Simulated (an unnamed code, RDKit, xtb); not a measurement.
# Isomers of C4H4N2O2S, a sample narrowed down, part 2 of 2

Which of a sample of isomers of C4H4N2O2S is the most stable in the gas at 298.15 K, and what are its properties? The sample is small against all isomers, and the most stable one of this formula need not be in it.

xtb, the unnamed code and PySCF; isolated molecules. The steps go on from the part before.

## Step 9: Last filter: a higher level

Single points at CCSD(T)/def2-SVP + MP2/def2-TZVPP - MP2/def2-SVP on the refined geometries decide the order.

c964a, CCSD(T)/def2-SVP:

The input, input.yaml:

```yaml
crystal:
  periodic: [false, false, false]
  atoms:
    - symbol: C
      position_ang: [-1.448640, 0.188051, 1.345986]
    - symbol: C
      position_ang: [-0.929808, 0.693790, 0.040412]
    - symbol: C
      position_ang: [0.178996, 0.818513, -1.840134]
    - symbol: C
      position_ang: [1.136586, 0.287389, -2.866019]
    - symbol: "N"
      position_ang: [-0.080170, 0.068839, -0.723521]
    - symbol: N
      position_ang: [-0.412410, 1.982901, -1.993506]
    - symbol: O
      position_ang: [1.698922, -0.772613, -2.772471]
    - symbol: O
      position_ang: [1.292806, 1.129880, -3.897763]
    - symbol: S
      position_ang: [-1.391945, 2.232486, -0.670879]
    - symbol: H
      position_ang: [-1.169372, 0.861866, 2.171441]
    - symbol: H
      position_ang: [-1.020058, -0.804642, 1.535266]
    - symbol: H
      position_ang: [-2.547098, 0.109974, 1.335072]
    - symbol: H
      position_ang: [1.923530, 0.704085, -4.502756]
basis:
  gaussian: {orbitals: def2-SVP}
correlation: {method: ccsd_t, frozen_orbitals: {S: 5, O: 1, C: 1, "N": 1, H: 0}}
```

Started as:

```sh
$ dft run input.yaml --threads 4 --pin off --max-ram 7830MiB --events-out events.jsonl --progress --plain --runs-dir runs
```

Output, shortened:

```text
Warning: RAYON_NUM_THREADS=4 ignored (pool sized by the plan → 4); use --threads N
Functional definition: HF
  name "HF"
[...]
1496 factors; integrals over basis functions are off by at most 1.3e-3 eV
[...]
mean field -22027.77028468 eV, -809.5056270028 hartree, gradient 2.9e-6 eV, S^2 0.000000; 0 other end points of the search recorded, 0 dependent functions left out; unrestricted orbitals would lower it
13 core orbitals not correlated: weight in the atoms' cores, before any rotation towards them, 1.000 or more for the frozen orbitals, at most 0.000 for the correlated occupied ones
reference -22027.77028468 eV, -809.5056270028 hartree; 24, 24 occupied and 113, 113 virtual orbitals, 1496 factors
second order -36.46321758 eV of doubles, -0.00000000 eV of singles
cycle   1  -35.95717124 eV  change    5.1e-1 eV  update   1.7e-1
[...]
cycle  10  -37.32517002 eV  change   -5.3e-5 eV  update   4.2e-5
perturbative correction -1.52741350 eV, -0.0561314109 hartree
Total energy: -22066.62286820 eV, -810.9334331120 hartree
```

It took 54 s on 4 threads of Arm Neoverse V1, shared host; peak memory 1.4 GiB.

## Step 10: c964a at MP2/def2-TZVPP

The input, input.yaml:

```yaml
crystal:
  periodic: [false, false, false]
  atoms:
    - {symbol: C, position_ang: [-1.448640, 0.188051, 1.345986]}
    - {symbol: C, position_ang: [-0.929808, 0.693790, 0.040412]}
    - {symbol: C, position_ang: [0.178996, 0.818513, -1.840134]}
    - {symbol: C, position_ang: [1.136586, 0.287389, -2.866019]}
    - {symbol: "N", position_ang: [-0.080170, 0.068839, -0.723521]}
    - {symbol: "N", position_ang: [-0.412410, 1.982901, -1.993506]}
    - {symbol: O, position_ang: [1.698922, -0.772613, -2.772471]}
    - {symbol: O, position_ang: [1.292806, 1.129880, -3.897763]}
    - {symbol: S, position_ang: [-1.391945, 2.232486, -0.670879]}
    - {symbol: H, position_ang: [-1.169372, 0.861866, 2.171441]}
    - {symbol: H, position_ang: [-1.020058, -0.804642, 1.535266]}
    - {symbol: H, position_ang: [-2.547098, 0.109974, 1.335072]}
    - {symbol: H, position_ang: [1.923530, 0.704085, -4.502756]}
basis:
  gaussian:
    orbitals: def2-TZVPP
correlation:
  method: mp2
  frozen_orbitals: {S: 5, O: 1, C: 1, "N": 1, H: 0}
```

Started as:

```sh
$ dft run input.yaml --threads 4 --pin off --max-ram 7830MiB --events-out events.jsonl --progress --plain --runs-dir runs
```

Output:

```text
Warning: RAYON_NUM_THREADS=4 ignored (pool sized by the plan → 4); use --threads N
Functional definition: HF
  name "HF"
  exchange = exact_x
  correlation = 0
2153 factors; integrals over basis functions are off by at most 1.1e-3 eV
mean field evaluation 1: about -22037.1533 eV, gradient 5.6e1 eV
mean field evaluation 2: about -22037.7542 eV, gradient 5.6e1 eV
mean field evaluation 4: about -22044.6888 eV, gradient 6.5e0 eV
mean field evaluation 8: about -22044.8721 eV, gradient 8.7e-1 eV
mean field evaluation 16: about -22044.8791 eV, gradient 2.4e-6 eV
mean field -22044.87906213 eV, -810.1343629776 hartree, gradient 2.4e-6 eV, S^2 0.000000; 0 other end points of the search recorded, 0 dependent functions left out; unrestricted orbitals would lower it
13 core orbitals not correlated: weight in the atoms' cores, before any rotation towards them, 1.000 or more for the frozen orbitals, at most 0.000 for the correlated occupied ones
reference -22044.87906213 eV, -810.1343629776 hartree; 24, 24 occupied and 309, 309 virtual orbitals, 2153 factors
second order -45.29539689 eV of doubles, -0.00000000 eV of singles
Total energy: -22090.17445902 eV, -811.7989381111 hartree
```

It took 14 s on 4 threads of Arm Neoverse V1, shared host; peak memory 1.2 GiB.

## Step 11: c432a at CCSD(T)/def2-SVP

The input, input.yaml:

```yaml
crystal:
  periodic: [false, false, false]
  atoms:
    - {symbol: C, position_ang: [-1.962162, -0.424424, 0.812092]}
    - {symbol: C, position_ang: [-0.647361, -0.032527, 0.210966]}
    - {symbol: C, position_ang: [0.227390, 0.976897, -1.742244]}
    - {symbol: C, position_ang: [1.277170, 1.862855, -3.410467]}
    - {symbol: N, position_ang: [0.050511, 1.523091, -2.905960]}
    - {symbol: "N", position_ang: [2.361311, 1.616311, -2.720352]}
    - {symbol: O, position_ang: [0.444867, -0.176739, 0.689135]}
    - {symbol: O, position_ang: [-0.833445, 0.545531, -1.020339]}
    - {symbol: S, position_ang: [1.914542, 0.885682, -1.275935]}
    - {symbol: H, position_ang: [-2.600851, 0.465794, 0.917983]}
    - {symbol: H, position_ang: [-1.793471, -0.890430, 1.789306]}
    - {symbol: H, position_ang: [-2.484679, -1.121762, 0.139742]}
    - {symbol: H, position_ang: [1.345034, 2.340552, -4.391684]}
basis:
  gaussian: {orbitals: def2-SVP}
magnetization: {spin_polarized: false, initial_magnetization: 0}
correlation: {method: ccsd_t, frozen_orbitals: {S: 5, O: 1, C: 1, "N": 1, H: 0}}
```

Started as:

```sh
$ dft run input.yaml --threads 4 --pin off --max-ram 7830MiB --events-out events.jsonl --progress --plain --runs-dir runs
```

Output, shortened:

```text
Warning: RAYON_NUM_THREADS=4 ignored (pool sized by the plan → 4); use --threads N
Functional definition: HF
  name "HF"
[...]
1499 factors; integrals over basis functions are off by at most 1.3e-3 eV
[...]
mean field -22027.43948996 eV, -809.4934705214 hartree, gradient 3.6e-6 eV, S^2 0.000000; 0 other end points of the search recorded, 0 dependent functions left out
13 core orbitals not correlated: weight in the atoms' cores, before any rotation towards them, 1.000 or more for the frozen orbitals, at most 0.000 for the correlated occupied ones
reference -22027.43948996 eV, -809.4934705214 hartree; 24, 24 occupied and 113, 113 virtual orbitals, 1499 factors
second order -36.29504132 eV of doubles, -0.00000000 eV of singles
cycle   1  -35.87089125 eV  change    4.2e-1 eV  update   1.7e-1
[...]
cycle  11  -37.25730032 eV  change    5.2e-5 eV  update   1.7e-5
perturbative correction -1.52617473 eV, -0.0560858869 hartree
Total energy: -22066.22296502 eV, -810.9187369412 hartree
```

It took 55 s on 4 threads of Arm Neoverse V1, shared host; peak memory 1.4 GiB.

For c964a the log finds that unrestricted Hartree-Fock orbitals lie lower, a sign to watch the closed-shell reference there.

## Step 12: Putting it together

Energies in kcal/mol from c964a; G adds the thermal terms to the CCSD(T)/def2-SVP + MP2/def2-TZVPP - MP2/def2-SVP energy. The columns left of the relaxed level are at the tight-binding geometries.

```
label            SMILES     spin  GFN2-xTB  HF/STO-3G  r2SCAN-D4/def2-SVP  B3LYP-D3(BJ)/def2-SVP  HF/def2-SVP  MP2/def2-SVP  CCSD(T)/def2-SVP + MP2/def2-TZVPP - MP2/def2-SVP     G  share at equilibrium     T1
c964a  Cc1nc(C(=O)O)ns1  singlet       0.0        0.0                 0.0                    0.0          0.0           0.0                                               0.0   0.0               100.0 %  0.017
c432a    CC(=O)Oc1ncns1  singlet      -4.4       -1.4                 8.2                    6.6          7.6          11.5                                               8.0   8.4               < 0.1 %  0.017
c272a    Cc1nc(OC=O)ns1  singlet       0.6        1.0                13.1                   10.5          8.6          12.8                                              10.5  11.0               < 0.1 %  0.018
```

Lowest found: c964a, `Cc1nc(C(=O)O)ns1`, a singlet. Bond lengths: C1–C2 1.493 Å, C3–C4 1.501 Å, C2–N5 1.302 Å, C3–N5 1.370 Å, C3–N6 1.315 Å, C4–O7 1.204 Å, C4–O8 1.341 Å, C2–S9 1.757 Å, N6–S9 1.665 Å, C1–H10 1.102 Å, C1–H11 1.098 Å, C1–H12 1.101 Å, O8–H13 0.972 Å. Some angles: C1–C2–N5 125.2°, C1–C2–S9 124.0°, N5–C2–S9 110.8°, C3–C4–O7 123.8°, C3–C4–O8 112.2°, O7–C4–O8 124.0°, C4–C3–N5 119.0°, C4–C3–N6 121.4°, N5–C3–N6 119.6°, C2–N5–C3 109.8°.

```xyz
13

C    -1.4486    0.1881    1.3460
C    -0.9298    0.6938    0.0404
C     0.1790    0.8185   -1.8401
C     1.1366    0.2874   -2.8660
N    -0.0802    0.0688   -0.7235
N    -0.4124    1.9829   -1.9935
O     1.6989   -0.7726   -2.7725
O     1.2928    1.1299   -3.8978
S    -1.3919    2.2325   -0.6709
H    -1.1694    0.8619    2.1714
H    -1.0201   -0.8046    1.5353
H    -2.5471    0.1100    1.3351
H     1.9235    0.7041   -4.5028
```

## Step 13: What came out

This closing draws on all 2 parts.

```
                                 quantity                                                                     value
                   lowest structure found                                                 Cc1nc(C(=O)O)ns1, singlet
                            next finalist                         CC(=O)Oc1ncns1, singlet, 8.4 kcal/mol higher in G
share at equilibrium, among the finalists                                                                   100.0 %
                                   funnel  27 starts, 27 minima at GFN2-xTB, 16 screening runs, 6 relaxed, 3 ranked
```

The lowest structure found is `Cc1nc(C(=O)O)ns1`. The margin of 8.4 kcal/mol over the next finalist is beyond the usual error of the last level; it says nothing of structures that weren't ranked. r2SCAN-D4/def2-SVP, B3LYP-D3(BJ)/def2-SVP, HF/def2-SVP and MP2/def2-SVP already put its bonding pattern lowest among the structures in one piece; GFN2-xTB and HF/STO-3G favour the singlet CC(=O)Oc1ncns1. Lowest found is not proven lowest: the search is finite, and each finalist counts with one conformer. Only 14 drawn patterns were tried, so whole families of isomers are missing, and the result ranks this sample alone. The lowest isomer need not be the one that is made and kept in a bottle, which depends on barriers.
